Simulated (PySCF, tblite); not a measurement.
# CH2BrCl: changes of charge

What do calculations give for the changes of charge of CH2BrCl (`ClCBr`)?

Programs: tblite 0.8.0 and PySCF 2.14.0, with routines of our own; each step states its level. All values are computed. Atoms count from 0.

## Step 1: The starting structure

5 atoms, charge 0, multiplicity 1; geometry from: start built from the parent or by distance geometry.

## Step 2: Geometry optimisation with GFN2-xTB

What the job is given:

```
{"job": {"kind": "relax", "xc": "GFN2-xTB", "basis": "xTB"}, "charge": 0, "multiplicity": 1}
Cl    -1.311200     1.063600    -0.015700
C     -0.057400    -0.140200    -0.035900
Br     1.708300     0.678100    -0.017300
H     -0.145600    -0.743800     0.894500
H     -0.176800    -0.852100    -0.860000
```

On the command line:

```sh
$ OMP_NUM_THREADS=1 python redox_run.py task.json out
```

One launch serves the whole session: the jobs run in the order shown.

Log:

```text
step      E/eV     max force
  0    -320.44338    1.368
  1    -320.47211    0.462
  2    -320.48320    0.414
  3    -320.49230    0.341
  4    -320.49876    0.290
  5    -320.50090    0.152
  6    -320.50199    0.095
  7    -320.50245    0.071
  8    -320.50281    0.077
  9    -320.50306    0.057
 10    -320.50321    0.037
 11    -320.50325    0.017
 12    -320.50327    0.012
 13    -320.50327    0.014
 14    -320.50328    0.012
 15    -320.50329    0.006
```

Step by step:

```tsv
step	energy from step 0 (eV)	largest force (eV/Å)
0	0.0000	1.3684
1	-0.0287	0.4618
2	-0.0398	0.4141
3	-0.0489	0.3411
4	-0.0554	0.2898
5	-0.0575	0.1515
6	-0.0586	0.0950
7	-0.0591	0.0713
8	-0.0594	0.0766
9	-0.0597	0.0569
10	-0.0598	0.0371
11	-0.0599	0.0173
12	-0.0599	0.0117
13	-0.0599	0.0136
14	-0.0599	0.0118
15	-0.0599	0.0062
```

Distances of close pairs at the start and the end, largest changes first:

```tsv
bond	before (Å)	after (Å)	change (Å)
Cl0–C1	1.738	1.774	+0.036
C1–H3	1.113	1.088	-0.024
C1–H4	1.096	1.088	-0.008
C1–Br2	1.946	1.939	-0.007
```

The next job starts from the end point, and lists it.

## Step 3: Harmonic vibrations with GFN2-xTB

What the job is given:

```
{"job": {"kind": "ir", "xc": "GFN2-xTB", "basis": "xTB"}, "charge": 0, "multiplicity": 1}
Cl    -1.349850     1.055545    -0.032954
C     -0.058268    -0.160185    -0.001119
Br     1.709724     0.635930    -0.039225
H     -0.136373    -0.732893     0.920771
H     -0.147988    -0.792691    -0.881843
```

Log:

```text
mode    cm-1     km/mol
  1     205.5      4.64
  2     552.0     31.00
  3     675.8      2.75
  4     833.7      0.48
  5    1109.0      0.05
  6    1182.8    152.95
  7    1372.0      2.46
  8    2984.6      1.64
  9    2996.4      2.79
ZPE 71.247  H(298)-E 83.744  G(298)-E -2.489 kJ/mol  S 289.23 J/(mol K)
```

The strongest bands and the atoms that carry them (share of the mass-weighted mode):

```tsv
cm⁻¹	km/mol	atoms
206	4.6	Cl0 58 %, Br2 31 %, C1 10 %
552	31.0	C1 79 %, Br2 12 %
676	2.8	C1 66 %, Cl0 28 %
834	0.5	H4 37 %, H3 37 %, C1 25 %
1183	152.9	H3 45 %, H4 45 %
1372	2.5	H3 47 %, H4 46 %
2985	1.6	H3 51 %, H4 45 %
2996	2.8	H4 48 %, H3 42 %
```

## Step 4: Geometry optimisation at PBE0-D3(BJ)/ma-def2-SVP

What the job is given:

```
{"job": {"xc": "PBE0", "basis": "ma-def2-SVP", "d3": "d3bj", "grid": 1, "kind": "geom"}, "charge": 0, "multiplicity": 1}
Cl    -1.349850     1.055545    -0.032954
C     -0.058268    -0.160185    -0.001119
Br     1.709724     0.635930    -0.039225
H     -0.136373    -0.732893     0.920771
H     -0.147988    -0.792691    -0.881843
```

Log:

```text
step   0  E = -3072.68613806  max force = 0.010852
step   1  E = -3072.68530104  max force = 0.019517
step   2  E = -3072.68602607  max force = 0.008687
step   3  E = -3072.68624639  max force = 0.003852
step   4  E = -3072.68630111  max force = 0.000238
step   5  E = -3072.68630188  max force = 0.000056
optimisation converged
```

Wall time 19 s (1 thread of Intel Xeon Platinum 8259CL at 2.50GHz, shared host).

The steps of the relaxation: (the energy doesn't fall at every step)

```tsv
step	energy from step 0 (eV)	largest force component (eV/Å)
0	0.0000	0.5580
1	0.0228	1.0036
2	0.0030	0.4467
3	-0.0029	0.1981
4	-0.0044	0.0122
5	-0.0045	0.0029
```

Close pairs (by a distance rule), those that changed most:

```tsv
bond	before (Å)	after (Å)	change (Å)
C1–Br2	1.939	1.928	-0.011
Cl0–C1	1.774	1.765	-0.009
C1–H4	1.088	1.095	+0.007
C1–H3	1.088	1.095	+0.007
```

The final coordinates are the input of the step that follows.

```tsv
at the end point	value
point group (found at 0.08 Å tolerance)	Cs
rotational constants (GHz, main isotopes)	29.864, 2.108, 1.994
dipole moment (D)	1.71
```

## Step 5: Harmonic vibrations (CH₂BrCl): PBE0-D3(BJ)/ma-def2-SVP

What the job is given:

```
{"job": {"xc": "PBE0", "basis": "ma-def2-SVP", "d3": "d3bj", "grid": 2, "kind": "hessian"}, "charge": 0, "multiplicity": 1}
Cl     0.367220     1.674700    -0.056371
C     -0.156377    -0.010221    -0.005207
Br     1.301466    -1.272277     0.014775
H     -0.737271    -0.167500     0.909237
H     -0.755451    -0.216994    -0.897784
```

Log:

```text
coarse grid: 23776 points
cycle   1  E = -3072.6663676173  dE = -8.938e-01  |g| = 2.695e-01  |ddm| = 2.240e+00
cycle   2  E = -3072.6442921941  dE =  2.208e-02  |g| = 4.005e-01  |ddm| = 6.783e-01
cycle   3  E = -3072.6861009459  dE = -4.181e-02  |g| = 3.584e-02  |ddm| = 4.100e-01
cycle   4  E = -3072.6862817767  dE = -1.808e-04  |g| = 9.946e-03  |ddm| = 3.730e-02
cycle   5  E = -3072.6862996600  dE = -1.788e-05  |g| = 2.675e-03  |ddm| = 1.619e-02
cycle   6  E = -3072.6863018289  dE = -2.169e-06  |g| = 3.949e-04  |ddm| = 5.045e-03
final grid: 46776 points
cycle   7  E = -3072.6862817645  dE = -4.432e-09  |g| = 4.342e-04  |ddm| = 1.393e-03
cycle   8  E = -3072.6862817439  dE =  2.057e-08  |g| = 5.437e-04  |ddm| = 1.226e-03
cycle   9  E = -3072.6862818079  dE = -6.406e-08  |g| = 6.522e-05  |ddm| = 6.274e-04
cycle  10  E = -3072.6862818090  dE = -1.089e-09  |g| = 9.288e-06  |ddm| = 8.024e-05
cycle  11  E = -3072.6862818091  dE = -3.001e-11  |g| = 8.085e-07  |ddm| = 1.292e-05
converged SCF energy = -3072.6862818091

mode    cm-1
  1     231.2
  2     627.6
  3     758.7
  4     851.2
  5    1144.7
  6    1247.4
  7    1427.7
  8    3145.6
  9    3242.5
ZPE 75.822  H(298)-E 87.986  G(298)-E 2.380 kJ/mol  S 287.13 J/(mol K)
```

Wall time 52 s (1 thread of Intel Xeon Platinum 8259CL at 2.50GHz, shared host); peak memory 1 GiB.

Zero-point energy 75.82 kJ/mol (xTB gave 71.25).

## Step 6: Single point (CH₂BrCl): wB97X-D3(BJ)/ma-def2-TZVP

Geometry: PBE0-D3(BJ)/ma-def2-SVP.

What the job is given:

```
{"job": {"kind": "sp", "xc": "wB97X", "basis": "ma-def2-TZVP", "d3": "d3bj", "grid": 2}, "charge": 0, "multiplicity": 1}
Cl     0.367220     1.674700    -0.056371
C     -0.156377    -0.010221    -0.005207
Br     1.301466    -1.272277     0.014775
H     -0.737271    -0.167500     0.909237
H     -0.755451    -0.216994    -0.897784
```

Log:

```text
coarse grid: 23776 points
cycle   1  E = -3073.5646061351  dE = -8.153e-01  |g| = 5.114e-01  |ddm| = 1.662e+00
cycle   2  E = -3073.5681802751  dE = -3.574e-03  |g| = 5.299e-01  |ddm| = 6.379e-01
cycle   3  E = -3073.6304823451  dE = -6.230e-02  |g| = 4.792e-02  |ddm| = 2.983e-01
cycle   4  E = -3073.6308225187  dE = -3.402e-04  |g| = 2.065e-02  |ddm| = 4.020e-02
cycle   5  E = -3073.6309279494  dE = -1.054e-04  |g| = 4.084e-03  |ddm| = 2.224e-02
cycle   6  E = -3073.6309389235  dE = -1.097e-05  |g| = 1.166e-03  |ddm| = 9.812e-03
cycle   7  E = -3073.6309398090  dE = -8.855e-07  |g| = 3.013e-04  |ddm| = 3.141e-03
final grid: 46776 points
cycle   8  E = -3073.6309244848  dE = -5.469e-08  |g| = 1.612e-04  |ddm| = 6.283e-04
cycle   9  E = -3073.6309244947  dE = -9.893e-09  |g| = 1.208e-04  |ddm| = 3.094e-04
cycle  10  E = -3073.6309244980  dE = -3.327e-09  |g| = 2.757e-05  |ddm| = 8.244e-05
converged SCF energy = -3073.6309244980
```

It took 5.1 s on 1 thread of Intel Xeon Platinum 8259CL at 2.50GHz, shared host.

## Step 7: Single point (CH₂BrCl+ (doublet)): wB97X-D3(BJ)/ma-def2-TZVP

Geometry: PBE0-D3(BJ)/ma-def2-SVP, that of another charge or spin state.

What the job is given:

```
{"job": {"kind": "sp", "xc": "wB97X", "basis": "ma-def2-TZVP", "d3": "d3bj", "grid": 2}, "charge": 1, "multiplicity": 2}
Cl     0.367220     1.674700    -0.056371
C     -0.156377    -0.010221    -0.005207
Br     1.301466    -1.272277     0.014775
H     -0.737271    -0.167500     0.909237
H     -0.755451    -0.216994    -0.897784
```

Log:

```text
final grid: 46776 points
cycle   1  E = -3073.2270536170  dE = -7.149e-10  |g| = 1.302e-05  |ddm| = 3.599e-05
converged SCF energy = -3073.2270536170
```

It took 22 s on 1 thread of Intel Xeon Platinum 8259CL at 2.50GHz, shared host.

## Step 8: Optimising the geometry with GFN2-xTB

This step treats CH₂BrCl+ (doublet), labelled `ClC[Br+]` (the label fixes atoms and charge, not where charge and spin sit).

What the job is given:

```
{"job": {"kind": "relax", "xc": "GFN2-xTB", "basis": "xTB"}, "charge": 1, "multiplicity": 2}
Cl     0.383500     1.668600    -0.061700
C     -0.167100    -0.001600    -0.028200
Br     1.318900    -1.279900     0.018000
H     -0.739800    -0.152900     0.888600
H     -0.758700    -0.220800    -0.886400
```

Log:

```text
step      E/eV     max force
  0    -305.48209    1.410
  1    -305.50979    0.336
  2    -305.51228    0.148
  3    -305.51351    0.136
  4    -305.51504    0.147
  5    -305.51595    0.096
  6    -305.51633    0.049
  7    -305.51645    0.032
  8    -305.51653    0.034
  9    -305.51659    0.027
 10    -305.51662    0.019
 11    -305.51665    0.015
 12    -305.51665    0.011
 13    -305.51666    0.006
```

Along the way:

```tsv
step	energy from step 0 (eV)	largest force (eV/Å)
0	0.0000	1.4101
1	-0.0277	0.3358
2	-0.0302	0.1481
3	-0.0314	0.1360
4	-0.0329	0.1475
5	-0.0339	0.0964
6	-0.0342	0.0487
7	-0.0344	0.0316
8	-0.0344	0.0340
9	-0.0345	0.0272
10	-0.0345	0.0191
11	-0.0346	0.0151
12	-0.0346	0.0114
13	-0.0346	0.0057
```

Distances of close pairs at the start and the end, largest changes first:

```tsv
bond	before (Å)	after (Å)	change (Å)
C1–H4	1.065	1.104	+0.039
Cl0–C1	1.759	1.744	-0.015
C1–H3	1.092	1.104	+0.012
C1–Br2	1.961	1.955	-0.006
```

The end geometry stands in the next job.

## Step 9: Infrared spectrum with GFN2-xTB

What the job is given:

```
{"job": {"kind": "ir", "xc": "GFN2-xTB", "basis": "xTB"}, "charge": 1, "multiplicity": 2}
Cl     0.363999     1.686377    -0.070600
C     -0.133350     0.015538    -0.013074
Br     1.308641    -1.303550     0.016766
H     -0.743937    -0.164299     0.888802
H     -0.758523    -0.220653    -0.891613
```

Log:

```text
mode    cm-1     km/mol
  1     210.8      4.32
  2     495.0     25.20
  3     628.0     10.25
  4     684.2      2.21
  5     973.2      0.00
  6    1094.4      0.24
  7    1210.2     69.93
  8    2792.5    113.57
  9    2818.1     84.08
ZPE 65.235  H(298)-E 78.088  G(298)-E -10.323 kJ/mol  S 296.53 J/(mol K)
```

The strongest bands and the atoms that carry them (share of the mass-weighted mode):

```tsv
cm⁻¹	km/mol	atoms
211	4.3	Cl0 56 %, Br2 31 %, C1 11 %
495	25.2	C1 81 %, Br2 12 %
628	10.2	H4 35 %, H3 35 %, C1 28 %
684	2.2	C1 67 %, Cl0 28 %
1094	0.2	H3 46 %, H4 46 %
1210	69.9	H3 47 %, H4 47 %
2792	113.6	H3 46 %, H4 45 %
2818	84.1	H4 48 %, H3 47 %
```

## Step 10: Relaxing the molecule at PBE0-D3(BJ)/ma-def2-SVP

This step treats CH2BrCl+ (doublet), labelled `ClC[Br+]` (the label fixes atoms and charge, not where charge and spin sit).

What the job is given:

```
{"job": {"xc": "PBE0", "basis": "ma-def2-SVP", "d3": "d3bj", "grid": 1, "kind": "geom"}, "charge": 1, "multiplicity": 2}
Cl     0.363999     1.686377    -0.070600
C     -0.133350     0.015538    -0.013074
Br     1.308641    -1.303550     0.016766
H     -0.743937    -0.164299     0.888802
H     -0.758523    -0.220653    -0.891613
```

Log:

```text
step   0  E = -3072.29088807  max force = 0.023494
step   1  E = -3072.28562924  max force = 0.042380
step   2  E = -3072.28988686  max force = 0.026812
step   3  E = -3072.29211185  max force = 0.011797
step   4  E = -3072.29266478  max force = 0.005545
step   5  E = -3072.29276164  max force = 0.002288
step   6  E = -3072.29277438  max force = 0.000833
step   7  E = -3072.29277703  max force = 0.000052
optimisation converged
```

Run time: 37 s. Hardware: 1 thread of Intel Xeon Platinum 8259CL at 2.50GHz, shared host.

Along the way: (the energy doesn't fall at every step)

```tsv
step	energy from step 0 (eV)	largest force component (eV/Å)
0	0.0000	1.2081
1	0.1431	2.1793
2	0.0272	1.3787
3	-0.0333	0.6066
4	-0.0483	0.2851
5	-0.0510	0.1177
6	-0.0513	0.0428
7	-0.0514	0.0027
```

Distances of close pairs at the start and the end, largest changes first:

```tsv
bond	before (Å)	after (Å)	change (Å)
C1–Br2	1.955	1.896	-0.058
Cl0–C1	1.744	1.710	-0.035
C1–H3	1.104	1.116	+0.013
C1–H4	1.104	1.116	+0.013
```

The final coordinates are the input of the step that follows.

```tsv
at the end point	value
point group (found at 0.08 Å tolerance)	Cs
rotational constants (GHz, main isotopes)	34.304, 2.084, 1.989
⟨S²⟩	0.752
```

## Step 11: Harmonic vibrations (CH₂BrCl+ (doublet), ClC[Br+]): PBE0-D3(BJ)/ma-def2-SVP

What the job is given:

```
{"job": {"xc": "PBE0", "basis": "ma-def2-SVP", "d3": "d3bj", "grid": 2, "kind": "hessian"}, "charge": 1, "multiplicity": 2}
Cl     1.548872    -0.746464     0.002112
C      0.061721     0.096687    -0.017537
Br    -1.558094    -0.888470     0.022914
H     -0.002991     0.804175     0.843753
H     -0.012196     0.747549    -0.921611
```

Log:

```text
coarse grid: 23776 points
cycle   1  E = -3072.2420567492  dE = -4.005e-01  |g| = 2.883e-01  |ddm| = 1.693e+00
cycle   2  E = -3072.1472024104  dE =  9.485e-02  |g| = 5.067e-01  |ddm| = 9.837e-01
cycle   3  E = -3072.2798713684  dE = -1.327e-01  |g| = 1.355e-01  |ddm| = 8.066e-01
cycle   4  E = -3072.2909547274  dE = -1.108e-02  |g| = 5.277e-02  |ddm| = 2.837e-01
cycle   5  E = -3072.2926114136  dE = -1.657e-03  |g| = 1.842e-02  |ddm| = 9.736e-02
cycle   6  E = -3072.2927565105  dE = -1.451e-04  |g| = 4.986e-03  |ddm| = 1.700e-02
cycle   7  E = -3072.2927734206  dE = -1.691e-05  |g| = 1.980e-03  |ddm| = 7.460e-03
cycle   8  E = -3072.2927758031  dE = -2.383e-06  |g| = 1.219e-03  |ddm| = 3.935e-03
final grid: 46776 points
cycle   9  E = -3072.2927619708  dE =  4.051e-06  |g| = 2.598e-03  |ddm| = 6.030e-03
cycle  10  E = -3072.2927318669  dE =  3.010e-05  |g| = 7.172e-03  |ddm| = 1.627e-02
cycle  11  E = -3072.2927671685  dE = -3.530e-05  |g| = 3.343e-04  |ddm| = 1.115e-02
cycle  12  E = -3072.2927672169  dE = -4.839e-08  |g| = 2.297e-04  |ddm| = 3.284e-04
cycle  13  E = -3072.2927672580  dE = -4.118e-08  |g| = 7.326e-05  |ddm| = 5.467e-04
cycle  14  E = -3072.2927672624  dE = -4.334e-09  |g| = 4.547e-06  |ddm| = 2.449e-04
cycle  15  E = -3072.2927672624  dE = -2.183e-11  |g| = 2.031e-06  |ddm| = 1.167e-05
converged SCF energy = -3072.2927672624

mode    cm-1
  1     252.2
  2     472.0
  3     575.1
  4     844.2
  5    1021.4
  6    1088.8
  7    1222.0
  8    2946.0
  9    2946.8
ZPE 67.998  H(298)-E 80.658  G(298)-E -7.157 kJ/mol  S 294.53 J/(mol K)
```

It took 96 s on 1 thread of Intel Xeon Platinum 8259CL at 2.50GHz, shared host; peak memory 1.1 GiB.

Zero-point energy 68.00 kJ/mol (xTB gave 65.23).

## Step 12: Single point (CH₂BrCl): wB97X-D3(BJ)/ma-def2-TZVP

Geometry: PBE0-D3(BJ)/ma-def2-SVP, that of another charge or spin state.

What the job is given:

```
{"job": {"kind": "sp", "xc": "wB97X", "basis": "ma-def2-TZVP", "d3": "d3bj", "grid": 2}, "charge": 0, "multiplicity": 1}
Cl     1.548872    -0.746464     0.002112
C      0.061721     0.096687    -0.017537
Br    -1.558094    -0.888470     0.022914
H     -0.002991     0.804175     0.843753
H     -0.012196     0.747549    -0.921611
```

Log:

```text
coarse grid: 23776 points
cycle   1  E = -3073.5672852433  dE = -7.356e-01  |g| = 4.929e-01  |ddm| = 1.688e+00
cycle   2  E = -3073.5726603132  dE = -5.375e-03  |g| = 4.952e-01  |ddm| = 5.947e-01
cycle   3  E = -3073.6260741517  dE = -5.341e-02  |g| = 4.541e-02  |ddm| = 2.760e-01
cycle   4  E = -3073.6264087259  dE = -3.346e-04  |g| = 1.955e-02  |ddm| = 3.938e-02
cycle   5  E = -3073.6265041519  dE = -9.543e-05  |g| = 3.872e-03  |ddm| = 2.164e-02
cycle   6  E = -3073.6265137418  dE = -9.590e-06  |g| = 1.120e-03  |ddm| = 9.389e-03
final grid: 46776 points
cycle   7  E = -3073.6265153155  dE = -6.536e-07  |g| = 7.548e-04  |ddm| = 2.538e-03
cycle   8  E = -3073.6265154399  dE = -1.244e-07  |g| = 6.125e-04  |ddm| = 1.107e-03
cycle   9  E = -3073.6265154909  dE = -5.098e-08  |g| = 9.405e-05  |ddm| = 3.837e-04
cycle  10  E = -3073.6265155009  dE = -1.003e-08  |g| = 6.110e-05  |ddm| = 3.409e-04
cycle  11  E = -3073.6265155023  dE = -1.361e-09  |g| = 9.631e-06  |ddm| = 1.052e-04
converged SCF energy = -3073.6265155023
```

Run time: 4.9 s. Hardware: 1 thread of Intel Xeon Platinum 8259CL at 2.50GHz, shared host.

## Step 13: Single point (CH₂BrCl+ (doublet), ClC[Br+]): wB97X-D3(BJ)/ma-def2-TZVP

Geometry: PBE0-D3(BJ)/ma-def2-SVP.

What the job is given:

```
{"job": {"kind": "sp", "xc": "wB97X", "basis": "ma-def2-TZVP", "d3": "d3bj", "grid": 2}, "charge": 1, "multiplicity": 2}
Cl     1.548872    -0.746464     0.002112
C      0.061721     0.096687    -0.017537
Br    -1.558094    -0.888470     0.022914
H     -0.002991     0.804175     0.843753
H     -0.012196     0.747549    -0.921611
```

Log:

```text
final grid: 46776 points
cycle   1  E = -3073.2168144885  dE = -2.143e-02  |g| = 1.786e-01  |ddm| = 4.063e-01
cycle   2  E = -3073.2203426264  dE = -3.528e-03  |g| = 1.705e-01  |ddm| = 2.624e-01
cycle   3  E = -3073.2282991404  dE = -7.957e-03  |g| = 1.152e-02  |ddm| = 1.074e-01
cycle   4  E = -3073.2284292648  dE = -1.301e-04  |g| = 5.329e-03  |ddm| = 1.407e-02
cycle   5  E = -3073.2285316362  dE = -1.024e-04  |g| = 3.627e-03  |ddm| = 1.516e-02
cycle   6  E = -3073.2286250331  dE = -9.340e-05  |g| = 3.489e-03  |ddm| = 1.760e-02
cycle   7  E = -3073.2287008308  dE = -7.580e-05  |g| = 2.071e-03  |ddm| = 1.942e-02
cycle   8  E = -3073.2287514215  dE = -5.059e-05  |g| = 7.846e-04  |ddm| = 2.941e-02
cycle   9  E = -3073.2287524022  dE = -9.807e-07  |g| = 3.583e-04  |ddm| = 1.579e-03
cycle  10  E = -3073.2287529422  dE = -5.400e-07  |g| = 1.217e-04  |ddm| = 2.994e-03
cycle  11  E = -3073.2287529733  dE = -3.107e-08  |g| = 3.559e-05  |ddm| = 3.384e-04
cycle  12  E = -3073.2287529757  dE = -2.453e-09  |g| = 1.131e-05  |ddm| = 8.318e-05
converged SCF energy = -3073.2287529757
```

It took 11 s on 1 thread of Intel Xeon Platinum 8259CL at 2.50GHz, shared host.

## Step 14: Single point (CH2BrCl): wB97X-D3(BJ)/ma-def2-TZVP in acetonitrile

Geometry: PBE0-D3(BJ)/ma-def2-SVP.

What the job is given:

```
{"job": {"kind": "sp", "xc": "wB97X", "basis": "ma-def2-TZVP", "d3": "d3bj", "grid": 2, "solvent": "acetonitrile"}, "charge": 0, "multiplicity": 1}
Cl     0.367220     1.674700    -0.056371
C     -0.156377    -0.010221    -0.005207
Br     1.301466    -1.272277     0.014775
H     -0.737271    -0.167500     0.909237
H     -0.755451    -0.216994    -0.897784
```

Log:

```text
final grid: 46776 points
cycle   1  E = -3073.6360555349  dE = -6.640e-04  |g| = 1.429e-02  |ddm| = 8.974e-02
cycle   2  E = -3073.6361208049  dE = -6.527e-05  |g| = 9.988e-03  |ddm| = 3.242e-02
cycle   3  E = -3073.6361448954  dE = -2.409e-05  |g| = 2.674e-03  |ddm| = 9.040e-03
cycle   4  E = -3073.6361486798  dE = -3.784e-06  |g| = 6.545e-04  |ddm| = 7.397e-03
cycle   5  E = -3073.6361489276  dE = -2.478e-07  |g| = 1.372e-04  |ddm| = 2.093e-03
cycle   6  E = -3073.6361489355  dE = -7.943e-09  |g| = 4.248e-05  |ddm| = 2.424e-04
converged SCF energy = -3073.6361489355
```

It took 3.9 s on 1 thread of Intel Xeon Platinum 8259CL at 2.50GHz, shared host.

## Step 15: Single point (CH2BrCl+ (doublet), ClC[Br+]): wB97X-D3(BJ)/ma-def2-TZVP in acetonitrile

Geometry: PBE0-D3(BJ)/ma-def2-SVP.

What the job is given:

```
{"job": {"kind": "sp", "xc": "wB97X", "basis": "ma-def2-TZVP", "d3": "d3bj", "grid": 2, "solvent": "acetonitrile"}, "charge": 1, "multiplicity": 2}
Cl     1.548872    -0.746464     0.002112
C      0.061721     0.096687    -0.017537
Br    -1.558094    -0.888470     0.022914
H     -0.002991     0.804175     0.843753
H     -0.012196     0.747549    -0.921611
```

Log:

```text
final grid: 46776 points
cycle   1  E = -3073.3302543769  dE = -1.747e-03  |g| = 2.309e-02  |ddm| = 9.315e-02
cycle   2  E = -3073.3305633020  dE = -3.089e-04  |g| = 1.702e-02  |ddm| = 4.053e-02
cycle   3  E = -3073.3307410397  dE = -1.777e-04  |g| = 4.521e-03  |ddm| = 1.439e-02
cycle   4  E = -3073.3308365540  dE = -9.551e-05  |g| = 3.515e-03  |ddm| = 1.552e-02
cycle   5  E = -3073.3308855627  dE = -4.901e-05  |g| = 2.323e-03  |ddm| = 9.931e-03
cycle   6  E = -3073.3309396225  dE = -5.406e-05  |g| = 1.375e-03  |ddm| = 1.598e-02
cycle   7  E = -3073.3309607717  dE = -2.115e-05  |g| = 3.412e-04  |ddm| = 1.512e-02
cycle   8  E = -3073.3309613346  dE = -5.630e-07  |g| = 1.352e-04  |ddm| = 2.074e-03
cycle   9  E = -3073.3309613964  dE = -6.171e-08  |g| = 3.618e-05  |ddm| = 5.753e-04
cycle  10  E = -3073.3309613997  dE = -3.310e-09  |g| = 1.529e-05  |ddm| = 9.191e-05
converged SCF energy = -3073.3309613997
```

Run time: 8.4 s. Hardware: 1 thread of Intel Xeon Platinum 8259CL at 2.50GHz, shared host.

[end of part 1 of 4]
